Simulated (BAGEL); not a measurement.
**HF/6-31G(d) (density fitting with qzvpp-jkfit, spherical functions) run of GaSiNH6 (SMILES N[SiH2][GaH2])**

What is the vertical ionisation energy of GaSiNH6 at HF/6-31G* (density fitting with qzvpp-jkfit, spherical functions)? 

The results are computed with BAGEL 1.2.2.

26 further runs of the same task are left out: 5 that didn't finish, 21 set aside as unsound or not needed.

**1. The molecule**

GaSiNH6: 9 atoms, total charge 0, spin state singlet. As SMILES, `N[SiH2][GaH2]`. Geometry: a GFN2-xTB relaxation, a rough one for these elements and not checked as a minimum. This is one conformer, not always the lowest.

Bond lengths: N1–Si2 1.735 Å, Si2–Ga3 2.411 Å, N1–H4 1.010 Å, N1–H5 1.009 Å, Si2–H6 1.475 Å, Si2–H7 1.490 Å, Ga3–H8 1.631 Å, Ga3–H9 1.620 Å. Some angles: N1–Si2–Ga3 103.4°, N1–Si2–H6 103.8°, N1–Si2–H7 114.3°, Ga3–Si2–H6 115.5°, Ga3–Si2–H7 113.6°, Si2–N1–H4 118.1°, Si2–N1–H5 119.3°, Si2–Ga3–H8 126.0°, Si2–Ga3–H9 128.8°, H6–Si2–H7 106.1°.

**2. A single-point energy at HF/6-31G(d) (density fitting with qzvpp-jkfit, spherical functions)**

The input, input.json:

```json
{ "bagel" : [

{
  "title" : "molecule",
  "basis" : "6-31gs.json",
  "df_basis" : "qzvpp-jkfit",
  "angstrom" : true,
  "geometry" : [
    { "atom" : "N", "xyz" : [      -1.030880,       0.725960,      -0.986130 ] },
    { "atom" : "Si", "xyz" : [       0.536880,       0.645740,      -0.247540 ] },
    { "atom" : "Ga", "xyz" : [       0.344230,      -1.214740,       1.273310 ] },
    { "atom" : "H", "xyz" : [      -1.438600,      -0.130530,      -1.331720 ] },
    { "atom" : "H", "xyz" : [      -1.236870,       1.477510,      -1.626930 ] },
    { "atom" : "H", "xyz" : [       0.695590,       1.968640,       0.385520 ] },
    { "atom" : "H", "xyz" : [       1.664310,       0.511690,      -1.212470 ] },
    { "atom" : "H", "xyz" : [       0.194170,      -2.783820,       0.854400 ] },
    { "atom" : "H", "xyz" : [       0.271170,      -1.200460,       2.891570 ] }
  ]
},

{ "title" : "hf" },

{ "title" : "print", "file" : "orbitals.molden", "orbitals" : true }

]}
```

The basis set 6-31G* is read from a file made from the Basis Set Exchange's data (not shown).

Launch:

```bash
$ BAGEL_NUM_THREADS=1 BAGEL input.json > input.out
```

The log of the run:

```text
* using 1 threads per process

  ===============================================================
  ===============================================================

  *** Geometry ***

  { "atom" : "N", "xyz" : [     -1.948081,      1.371866,     -1.863516 ] },
  { "atom" : "Si", "xyz" : [      1.014556,      1.220272,     -0.467783 ] },
  { "atom" : "Ga", "xyz" : [      0.650500,     -2.295526,      2.406207 ] },
  { "atom" : "H", "xyz" : [     -2.718560,     -0.246666,     -2.516586 ] },
  { "atom" : "H", "xyz" : [     -2.337346,      2.792089,     -3.074452 ] },
  { "atom" : "H", "xyz" : [      1.314475,      3.720190,      0.728527 ] },
  { "atom" : "H", "xyz" : [      3.145090,      0.966954,     -2.291236 ] },
  { "atom" : "H", "xyz" : [      0.366928,     -5.260657,      1.614582 ] },
  { "atom" : "H", "xyz" : [      0.512437,     -2.268541,      5.464275 ] },

  Number of auxiliary basis functions:      579

  Since a DF basis is specified, we compute 2- and 3-index integrals:
    o Being stored without compression. Storage requirement is 0.027 GB

  Number of basis functions:       76
  Number of electrons      :       58

    * METHOD: MOLECULE                             0.34

  *** RHF ***

  === Nuclear Repulsion ===
   233.5308123156

      * DIIS with orbital gradients will be used.

  === RHF iteration (6-31gs.json) ===
      0      -2269.63849477          0.01848296           0.10
      1      -2269.75849528          0.01091795           0.10
      2      -2269.80777981          0.00134004           0.10
      3      -2269.80921697          0.00027298           0.10
      4      -2269.80925018          0.00010281           0.10
      5      -2269.80925525          0.00002274           0.10
      6      -2269.80925583          0.00000774           0.10
      7      -2269.80925592          0.00000276           0.10
      8      -2269.80925594          0.00000073           0.10
      9      -2269.80925594          0.00000031           0.10
     10      -2269.80925594          0.00000010           0.10
     11      -2269.80925594          0.00000003           0.10
     12      -2269.80925594          0.00000001           0.11
     13      -2269.80925594          0.00000000           0.10
    * SCF iteration converged.

    * Permanent dipole moment:
           (    0.045988,    -0.179780,     0.654126) a.u.

    * METHOD: HF                                   1.68

    * METHOD: PRINT                                0.01

  ===============================================================
```

Run time: 2.2 s. Hardware: 1 thread of Arm Neoverse V2, shared host; peak memory 0.14 GiB.

**3. The doublet cation**

The input, job.json:

```json
{ "bagel" : [

{
  "title" : "molecule",
  "basis" : "6-31gs.json",
  "df_basis" : "qzvpp-jkfit",
  "angstrom" : true,
  "geometry" : [
    { "atom" : "N", "xyz" : [      -1.030880,       0.725960,      -0.986130 ] },
    { "atom" : "Si", "xyz" : [       0.536880,       0.645740,      -0.247540 ] },
    { "atom" : "Ga", "xyz" : [       0.344230,      -1.214740,       1.273310 ] },
    { "atom" : "H", "xyz" : [      -1.438600,      -0.130530,      -1.331720 ] },
    { "atom" : "H", "xyz" : [      -1.236870,       1.477510,      -1.626930 ] },
    { "atom" : "H", "xyz" : [       0.695590,       1.968640,       0.385520 ] },
    { "atom" : "H", "xyz" : [       1.664310,       0.511690,      -1.212470 ] },
    { "atom" : "H", "xyz" : [       0.194170,      -2.783820,       0.854400 ] },
    { "atom" : "H", "xyz" : [       0.271170,      -1.200460,       2.891570 ] }
  ]
},

{
  "title" : "uhf",
  "charge" : 1,
  "nopen" : 1
},

{
  "title" : "print",
  "file" : "orbitals.molden",
  "orbitals" : true
}

]}
```

The basis set 6-31G* is read from a file made from the Basis Set Exchange's data (not shown).

Launch:

```bash
$ BAGEL_NUM_THREADS=1 BAGEL job.json > job.out
```

The log of the run:

```text
* using 1 threads per process

  ===============================================================
  ===============================================================

  *** Geometry ***

  { "atom" : "N", "xyz" : [     -1.948081,      1.371866,     -1.863516 ] },
  { "atom" : "Si", "xyz" : [      1.014556,      1.220272,     -0.467783 ] },
  { "atom" : "Ga", "xyz" : [      0.650500,     -2.295526,      2.406207 ] },
  { "atom" : "H", "xyz" : [     -2.718560,     -0.246666,     -2.516586 ] },
  { "atom" : "H", "xyz" : [     -2.337346,      2.792089,     -3.074452 ] },
  { "atom" : "H", "xyz" : [      1.314475,      3.720190,      0.728527 ] },
  { "atom" : "H", "xyz" : [      3.145090,      0.966954,     -2.291236 ] },
  { "atom" : "H", "xyz" : [      0.366928,     -5.260657,      1.614582 ] },
  { "atom" : "H", "xyz" : [      0.512437,     -2.268541,      5.464275 ] },

  Number of auxiliary basis functions:      579

  Since a DF basis is specified, we compute 2- and 3-index integrals:
    o Being stored without compression. Storage requirement is 0.027 GB

  Number of basis functions:       76
  Number of electrons      :       58

    * METHOD: MOLECULE                             0.34

  *** Open-shell HF ***

  === Nuclear Repulsion ===
   233.5308123156

      * DIIS with orbital gradients will be used.

  === UHF iteration (6-31gs.json) ===
      0      -2269.26358202          0.03751171           0.20
      1      -2269.40365191          0.02527092           0.19
      2      -2269.44453432          0.01656651           0.18
      3      -2269.47228453          0.00119566           0.17
      4      -2269.47296315          0.00051827           0.17
      5      -2269.47308822          0.00022899           0.17
      6      -2269.47313287          0.00010955           0.18
      7      -2269.47314957          0.00006793           0.19
      8      -2269.47315899          0.00004958           0.19
      9      -2269.47316636          0.00003737           0.19
     10      -2269.47316989          0.00002858           0.19
     11      -2269.47317293          0.00002524           0.19
     12      -2269.47317598          0.00001746           0.19
     13      -2269.47317861          0.00001066           0.19
     14      -2269.47317952          0.00000712           0.19
     15      -2269.47317987          0.00000500           0.19
     16      -2269.47317998          0.00000375           0.19
     17      -2269.47318004          0.00000307           0.18
     18      -2269.47318008          0.00000265           0.19
     19      -2269.47318011          0.00000227           0.19
     20      -2269.47318014          0.00000180           0.19
     21      -2269.47318017          0.00000126           0.19
     22      -2269.47318018          0.00000101           0.19
     23      -2269.47318018          0.00000081           0.19
     24      -2269.47318019          0.00000060           0.19
     25      -2269.47318019          0.00000047           0.18
     26      -2269.47318019          0.00000033           0.19
     27      -2269.47318019          0.00000025           0.19
     28      -2269.47318019          0.00000022           0.19
     29      -2269.47318019          0.00000018           0.19
     30      -2269.47318019          0.00000014           0.19
     31      -2269.47318019          0.00000012           0.19
     32      -2269.47318019          0.00000010           0.19
     33      -2269.47318019          0.00000008           0.19
     34      -2269.47318019          0.00000007           0.19
     35      -2269.47318019          0.00000006           0.19
     36      -2269.47318019          0.00000005           0.19
     37      -2269.47318019          0.00000004           0.19
     38      -2269.47318019          0.00000004           0.19
     39      -2269.47318019          0.00000003           0.18
     40      -2269.47318019          0.00000003           0.19
     41      -2269.47318019          0.00000002           0.19
     42      -2269.47318019          0.00000002           0.20
     43      -2269.47318019          0.00000002           0.20
     44      -2269.47318019          0.00000001           0.20
     45      -2269.47318019          0.00000001           0.19
     46      -2269.47318019          0.00000001           0.19
    * SCF iteration converged.

    * S^2 (UHF) is 0.7734

    * Permanent dipole moment:
           (   -0.239973,    -0.303978,     0.786896) a.u.

    * METHOD: UHF                                  9.12

    * METHOD: PRINT                                0.01

  ===============================================================
```

Run time: 9.9 s. Hardware: 1 thread of Arm Neoverse V2, shared host; peak memory 0.14 GiB.

**4. Results**

Level: HF/6-31G* (density fitting with qzvpp-jkfit, spherical functions).

| quantity | value |
| --- | --- |
| singlet GaSiNH6: total energy | -2269.80926 Eh |
| singlet GaSiNH6: dipole moment | 1.73 D |
| singlet GaSiNH6: HOMO energy | -10.03 eV |
| singlet GaSiNH6: LUMO energy | 0.77 eV |
| singlet GaSiNH6: HOMO–LUMO gap | 10.80 eV |
| doublet cation: total energy | -2269.47318 Eh |
| doublet cation: ⟨S²⟩ | 0.773 |
| vertical ionisation energy (to the doublet cation) | 9.145 eV |

What this shows: Removing an electron at fixed nuclei costs 9.15 eV (882 kJ/mol). The negative HOMO energy of the first species, 10.03 eV, lies 0.89 eV above that difference.
